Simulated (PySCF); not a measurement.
# CH₁₀GeOSi₂: a tour of settings, part 2 of 2

PySCF 2.14.0. Atoms count from 0.

### Step 4. J couplings: KT3/def2-SVPD in tetrahydrofuran

Job settings and geometry (Å):

```
{"job": {"kind": "j", "xc": "KT3", "basis": "def2-SVPD", "solvent": "tetrahydrofuran", "scf": {"aux": "def2-qzvpp-jkfit"}}, "charge": 0, "multiplicity": 1}
C     -0.519908     2.286412    -0.101322
O      0.462843     1.303246    -0.032710
Si     0.288531    -0.216394     0.526289
Si     2.276903    -1.166209    -0.147767
Ge    -1.695795    -1.151762    -0.346473
H     -1.403178     1.912459    -0.631118
H     -0.822025     2.603799     0.899965
H     -0.112502     3.141311    -0.641357
H      0.051831    -0.156876     1.985554
H      2.350601    -2.518953     0.412915
H      3.472894    -0.454837     0.307625
H      2.402151    -1.313437    -1.601953
H     -1.939806    -2.589413     0.003100
H     -2.998826    -0.506148     0.055846
H     -1.818126    -1.165209    -1.847230
```

Level: KT3/def2-SVPD indirect spin-spin coupling, non-relativistic, IEF-PCM tetrahydrofuran.

Log:

```text
final grid: 113032 points
cycle   1  E = -2788.9780908792  dE = -3.692e-01  |g| = 7.480e-01  |ddm| = 4.953e+00
cycle   2  E = -2788.3382478111  dE =  6.398e-01  |g| = 1.852e+00  |ddm| = 2.874e+00
cycle   3  E = -2789.0923158769  dE = -7.541e-01  |g| = 9.528e-02  |ddm| = 2.411e+00
cycle   4  E = -2789.0947688533  dE = -2.453e-03  |g| = 4.297e-02  |ddm| = 2.721e-01
cycle   5  E = -2789.0952977259  dE = -5.289e-04  |g| = 1.612e-02  |ddm| = 9.860e-02
cycle   6  E = -2789.0953662661  dE = -6.854e-05  |g| = 1.946e-03  |ddm| = 3.172e-02
cycle   7  E = -2789.0953671548  dE = -8.887e-07  |g| = 6.959e-04  |ddm| = 3.864e-03
cycle   8  E = -2789.0953673097  dE = -1.549e-07  |g| = 1.348e-04  |ddm| = 1.292e-03
cycle   9  E = -2789.0953673148  dE = -5.068e-09  |g| = 3.346e-05  |ddm| = 3.331e-04
cycle  10  E = -2789.0953673152  dE = -4.657e-10  |g| = 9.064e-06  |ddm| = 1.029e-04
converged SCF energy = -2789.0953673152

Indirect spin-spin couplings (Hz)
  i      j    bonds     total        FC       PSO       DSO        SD
  0 C    1 O    1     18.189    19.244    -0.908    -0.146         -
  0 C    2 Si   2      4.866     4.540     0.350     0.030    -0.053
  0 C    3 Si   3     -5.794    -5.775    -0.050     0.050    -0.019
  0 C    5 H    1    180.963   179.908     0.128     0.927         -
  0 C    6 H    1    184.373   183.401     0.120     0.851         -
  0 C    7 H    1    193.181   192.283     0.094     0.804         -
  0 C    8 H    3     -0.158    -0.142     0.071    -0.087         -
  0 C    9 H    4      1.697     1.883     0.128    -0.315         -
  0 C   10 H    4     -0.427    -0.358     0.118    -0.187         -
  0 C   11 H    4     -0.257    -0.188     0.103    -0.172         -
  0 C   12 H    4      1.459     1.937     0.114    -0.592         -
  0 C   13 H    4      0.468     0.389    -0.050     0.129         -
  1 O    2 Si   1    -27.278   -22.649    -4.901     0.084     0.188
  1 O    3 Si   2     12.482    12.467    -0.022     0.011     0.026
  1 O    5 H    2     -1.795    -1.092    -0.729     0.025         -
  1 O    6 H    2     -2.800    -2.142    -0.714     0.056         -
  1 O    7 H    2    -10.268    -9.582    -0.721     0.035         -
  1 O    8 H    2     -6.443    -6.456    -0.069     0.083         -
  1 O    9 H    3    -13.119   -13.283    -0.022     0.185         -
  1 O   10 H    3      0.621     0.695    -0.025    -0.049         -
  1 O   11 H    3      1.120     1.153    -0.014    -0.019         -
  1 O   12 H    3     -2.731    -3.091    -0.012     0.372         -
  1 O   13 H    3     -0.590    -0.674    -0.029     0.113         -
  1 O   14 H    3      0.080     0.023    -0.005     0.063         -
  2 Si   3 Si   1     69.988    69.126    -1.025     0.064     1.822
  2 Si   5 H    3     -2.709    -2.642    -0.017    -0.037    -0.014
  2 Si   6 H    3     -0.822    -0.848     0.017     0.030    -0.021
  2 Si   7 H    3    -13.646   -13.525    -0.333     0.338    -0.125
  2 Si   8 H    1   -174.899  -175.469     1.177    -0.558    -0.049
  2 Si   9 H    2     -7.522    -7.485     0.053    -0.005    -0.085
  2 Si  10 H    2     -0.795    -0.856     0.054     0.072    -0.064
  2 Si  11 H    2     -2.646    -2.675     0.039     0.055    -0.066
  2 Si  12 H    2    -10.403   -10.735     0.030     0.372    -0.070
  2 Si  13 H    2     -2.801    -3.208     0.049     0.406    -0.048
  2 Si  14 H    2     -4.218    -4.557     0.011     0.388    -0.060
  3 Si   5 H    4      0.494     0.456    -0.119     0.165    -0.008
  3 Si   6 H    4      0.394     0.366    -0.139     0.188    -0.021
  3 Si   7 H    4      0.168     0.136    -0.121     0.135     0.018
  3 Si   8 H    2    -10.536   -10.591    -0.012     0.128    -0.062
  3 Si   9 H    1   -147.280  -147.399     0.390    -0.210    -0.061
  3 Si  10 H    1   -168.960  -169.152     0.482    -0.198    -0.092
  3 Si  11 H    1   -167.287  -167.459     0.464    -0.211    -0.082
  3 Si  12 H    3      0.982     0.911    -0.031     0.079     0.023
  3 Si  13 H    3     -9.090    -9.381    -0.092     0.393    -0.010
  3 Si  14 H    3      0.937     0.881    -0.035     0.071     0.019
  5 H    6 H    2    -12.405   -12.318     1.913    -2.000         -
  5 H    7 H    2    -14.398   -14.161     1.971    -2.208         -
  5 H    8 H    4      0.192     0.395     0.444    -0.647         -
  5 H    9 H    5     -0.843    -0.198     0.406    -1.051         -
  5 H   12 H    5     -2.884    -0.430     0.308    -2.762         -
  5 H   13 H    5      1.995     0.843    -0.914     2.065         -
  5 H   14 H    5      0.599     0.166    -0.602     1.035         -
  6 H    7 H    2    -14.199   -13.818     2.040    -2.420         -
  6 H    8 H    4      1.572     0.998    -0.353     0.928         -
  6 H    9 H    5     -0.588    -0.030     0.431    -0.990         -
  6 H   10 H    5     -0.174     0.024     0.390    -0.588         -
  6 H   11 H    5     -0.269     0.153     0.586    -1.007         -
  6 H   12 H    5     -1.479    -0.061     0.442    -1.859         -
  6 H   13 H    5      0.435    -0.061    -0.096     0.593         -
  6 H   14 H    5     -0.535     0.132     0.509    -1.176         -
  7 H    8 H    4     -0.488    -0.101     1.002    -1.389         -
  7 H    9 H    5     -0.714    -0.138     0.508    -1.085         -
  7 H   12 H    5     -1.583    -0.226     0.661    -2.018         -
  7 H   13 H    5      0.261     0.348     0.538    -0.625         -
  8 H    9 H    3     -1.383    -1.308     0.088    -0.163         -
  8 H   10 H    3     -1.202    -0.922     0.162    -0.441         -
  8 H   11 H    3      7.842     9.153     0.490    -1.802         -
  8 H   12 H    3     -1.921    -1.255     0.163    -0.829         -
  8 H   13 H    3     -1.162    -0.768     0.079    -0.472         -
  8 H   14 H    3      8.826    11.423     0.606    -3.203         -
  9 H   10 H    2     -7.721    -6.561     0.623    -1.783         -
  9 H   11 H    2     -8.433    -7.349     0.609    -1.693         -
  9 H   12 H    4      0.930     0.548    -0.110     0.491         -
  9 H   13 H    4     -2.045    -0.701     0.342    -1.686         -
  9 H   14 H    4     -0.275     0.217     0.163    -0.655         -
 10 H   11 H    2     -3.726    -2.579     0.609    -1.757         -
 10 H   12 H    4     -1.342    -0.529     0.303    -1.116         -
 10 H   13 H    4      3.314     4.447     0.391    -1.524         -
 10 H   14 H    4     -0.989    -0.247     0.300    -1.042         -
 11 H   13 H    4     -1.856    -0.470     0.360    -1.745         -
 11 H   14 H    4      0.440    -0.015    -0.148     0.603         -
 12 H   13 H    2    -10.366    -7.870     0.722    -3.218         -
 12 H   14 H    2    -10.918    -8.391     0.727    -3.254         -
 13 H   14 H    2     -7.683    -5.301     0.674    -3.056         -
```

Run time: 64 s. Hardware: 1 thread, shared host.

The basis is not made for couplings: without tight functions at the nuclei these values are rough.

A choice of the couplings up to four bonds, sorted by the number of bonds, with means over like pairs; isotopes 13C, 1H, 17O, 29Si:

```
   pair  bonds  J (Hz)  Fermi contact (Hz)  dihedral (°)
  C0–H5      1   186.2               185.2             –
 Si2–H8      1  -174.9              -175.5             –
 Si3–H9      1  -161.2              -161.3             –
Si2–Si3      1    70.0                69.1             –
 O1–Si2      1   -27.3               -22.6             –
  C0–O1      1    18.2                19.2             –
  H5–H6      2   -13.7               -13.4             –
 O1–Si3      2    12.5                12.5             –
 Si3–H8      2   -10.5               -10.6             –
H12–H13      2    -9.7                -7.2             –
 H9–H10      2    -6.6                -5.5             –
  O1–H8      2    -6.4                -6.5             –
Si2–H12      2    -5.8                -6.2             –
  O1–H5      2    -5.0                -4.3             –
 C0–Si2      2     4.9                 4.5             –
 C0–Si3      3    -5.8                -5.8           169
 Si2–H5      3    -5.7                -5.7             –
  O1–H9      3    -3.8                -3.8             –
Si3–H12      3    -2.4                -2.5             –
 H8–H12      3     1.9                 3.1             –
  H8–H9      3     1.8                 2.3             –
 O1–H12      3    -1.1                -1.2             –
```

The spin-dipole term was solved for some atoms only; pairs without it lack that part.

The response was solved for the nuclei of C, H, Si alone, so couplings that need other nuclei can be missing.

Quadrupole couplings from the field gradients of the same density:

```
atom  isotope  eQq/h (MHz)     η
 Ge4     73Ge         10.1  0.30
  O1      17O       -9.419  0.43
```

Shifts (PBE0/pcSseg-1, unscaled) and these couplings together give the proton spectrum at 300 MHz below.

¹H NMR δ 6.01 (sept, J = 1.8 Hz, 1H), 3.65 (s, 3H), 3.49 (d, J = 1.8 Hz, 3H), 3.19 (d, J = 1.9 Hz, 3H).

### Step 5. NMR shieldings: BLYP/6-31G

Settings changed since step 4:

```diff
@@ -1,2 +1,2 @@
-{"job": {"kind": "j", "xc": "KT3", "basis": "def2-SVPD", "solvent": "tetrahydrofuran", "scf": {"aux": "def2-qzvpp-jkfit"}}, "charge": 0, "multiplicity": 1}
+{"job": {"kind": "nmr", "xc": "BLYP", "basis": "6-31G", "pop": true, "grid": 3}, "charge": 0, "multiplicity": 1}
 C     -0.519908     2.286412    -0.101322
```

Method: GIAO BLYP/6-31G NMR shielding, non-relativistic, gas phase.

Log:

```text
coarse grid: 55320 points
cycle   1  E = -2774.6761358742  dE = -2.168e-01  |g| = 7.946e-01  |ddm| = 3.462e+00
cycle   2  E = -2773.4608771909  dE =  1.215e+00  |g| = 2.436e+00  |ddm| = 5.512e+00
cycle   3  E = -2774.8017415106  dE = -1.341e+00  |g| = 1.093e-01  |ddm| = 5.132e+00
cycle   4  E = -2774.8044665820  dE = -2.725e-03  |g| = 9.694e-02  |ddm| = 5.104e-01
cycle   5  E = -2774.8077455984  dE = -3.279e-03  |g| = 1.816e-02  |ddm| = 1.926e-01
cycle   6  E = -2774.8078511883  dE = -1.056e-04  |g| = 4.579e-03  |ddm| = 3.589e-02
cycle   7  E = -2774.8078563788  dE = -5.191e-06  |g| = 1.467e-03  |ddm| = 6.278e-03
final grid: 185280 points
cycle   8  E = -2774.8077896789  dE =  1.182e-06  |g| = 2.730e-03  |ddm| = 6.296e-03
cycle   9  E = -2774.8077842155  dE =  5.463e-06  |g| = 5.696e-03  |ddm| = 1.137e-02
cycle  10  E = -2774.8077913735  dE = -7.158e-06  |g| = 6.753e-04  |ddm| = 7.697e-03
cycle  11  E = -2774.8077914714  dE = -9.796e-08  |g| = 2.976e-05  |ddm| = 5.683e-04
cycle  12  E = -2774.8077914716  dE = -1.974e-10  |g| = 4.946e-06  |ddm| = 4.014e-05
converged SCF energy = -2774.8077914716

GIAO shielding tensors (ppm)
atom      isotropic    diamagn.    paramagn.     s11        s22        s33       span
  0 C      138.112     242.386    -104.274    110.394    114.550    189.392     78.998
  1 O      338.928     401.672     -62.744    263.411    366.713    386.658    123.247
  2 Si     401.260     879.448    -478.187    305.352    366.622    531.807    226.454
  3 Si     511.430     881.639    -370.209    491.851    513.866    528.574     36.723
  4 Ge    1953.481    2751.740    -798.260   1915.862   1959.079   1985.501     69.639
  5 H       29.655      29.376       0.279     24.578     29.364     35.023     10.445
  6 H       29.444      28.987       0.457     25.533     26.551     36.247     10.714
  7 H       28.815      29.073      -0.258     24.226     26.489     35.730     11.503
  8 H       27.271      30.064      -2.793     23.366     25.648     32.799      9.433
  9 H       30.242      30.074       0.168     26.363     27.991     36.372     10.010
 10 H       29.934      30.248      -0.315     26.358     27.487     35.956      9.598
 11 H       29.918      30.553      -0.635     26.347     28.227     35.180      8.833
 12 H       30.319      30.328      -0.009     24.073     24.635     42.248     18.176
 13 H       29.665      30.289      -0.624     23.104     24.665     41.225     18.121
 14 H       29.858      30.617      -0.759     23.523     24.431     41.622     18.100
```

Run time: 53 s. Hardware: 1 thread, shared host.

Key values: δ C0 54.7, O1 -25.6, Si2 19.5, Si3 -90.7, H8 5.81, H5 3.78 ppm (means over like atoms).

### Step 6. Run by run: NMR shifts

Shifts (ppm) of some atoms, chosen among heavy atoms and hydrogens apart, means over like atoms, with basis size and wall time:

```
          run    C0    H8    H5    H9     O1   Si2     Si3  functions  time
PBE0/pcSseg-1  56.8  6.01  3.65  3.49  -12.9  -6.5  -115.1        173  64 s
   BLYP/6-31G  54.7  5.81  3.78  3.05  -25.6  19.5   -90.7         91  53 s
```

### Step 7. Results

This closing draws on all 2 parts.

```
                                                              quantity                        value
                                ¹³C shifts against TMS (PBE0/pcSseg-1)                     56.8 ppm
¹H shifts against TMS (PBE0/pcSseg-1, means over atoms taken as alike)   6.01, 3.65, 3.49, 3.19 ppm
                                ¹⁷O shifts against H2O (PBE0/pcSseg-1)                    -12.9 ppm
                               ²⁹Si shifts against TMS (PBE0/pcSseg-1)             -6.5, -115.1 ppm
                             ⁷³Ge shifts against GeMe4 (PBE0/pcSseg-1)                     -400 ppm
                                       lowest singlet (PBE0/def2-SVPD)  5.82 eV (213 nm), f = 0.041
                              brightest single state of those computed  state 3, 6.56 eV, f = 0.117
                                                        lowest triplet                      5.19 eV
                         largest coupling of the table (KT3/def2-SVPD)      ¹J(C,H) C0–H5, 186.2 Hz
                                             range of the shift of Si2             -6.5 to 19.5 ppm
```

**Reading.** Single values in the summary come from the first run of each kind that ended normally (PBE0/pcSseg-1; PBE0/def2-SVPD; KT3/def2-SVPD), which need not be the best level. At PBE0/pcSseg-1: Shielding is most anisotropic at Si2 (span 216 ppm, paramagnetic term -524 ppm). The first singlet state (HOMO→LUMO 0.91) lies at 5.82 eV and is weak; of the 6 states computed, the strongest absorption comes from state 3 at 6.56 eV. The lowest triplet lies 0.63 eV below the lowest singlet (triplets in Tamm-Dancoff, singlets in full TDDFT). Of the pairs tabulated at KT3/def2-SVPD, C0–H5 (mean over like pairs) couples most strongly (186.2 Hz; Fermi contact 185.2 Hz). Couplings across rotatable bonds belong to this one conformer; where others are populated, the observed values are averages. Among the atoms with a shift in every run: Across the 2 runs the shift of Si2 moves most, between -6.5 (PBE0/pcSseg-1) and 19.5 ppm (BLYP/6-31G). Spin-orbit coupling is left out, which matters for shieldings and couplings at and beside the heavy atoms. Couplings from bases without tight functions are rough.
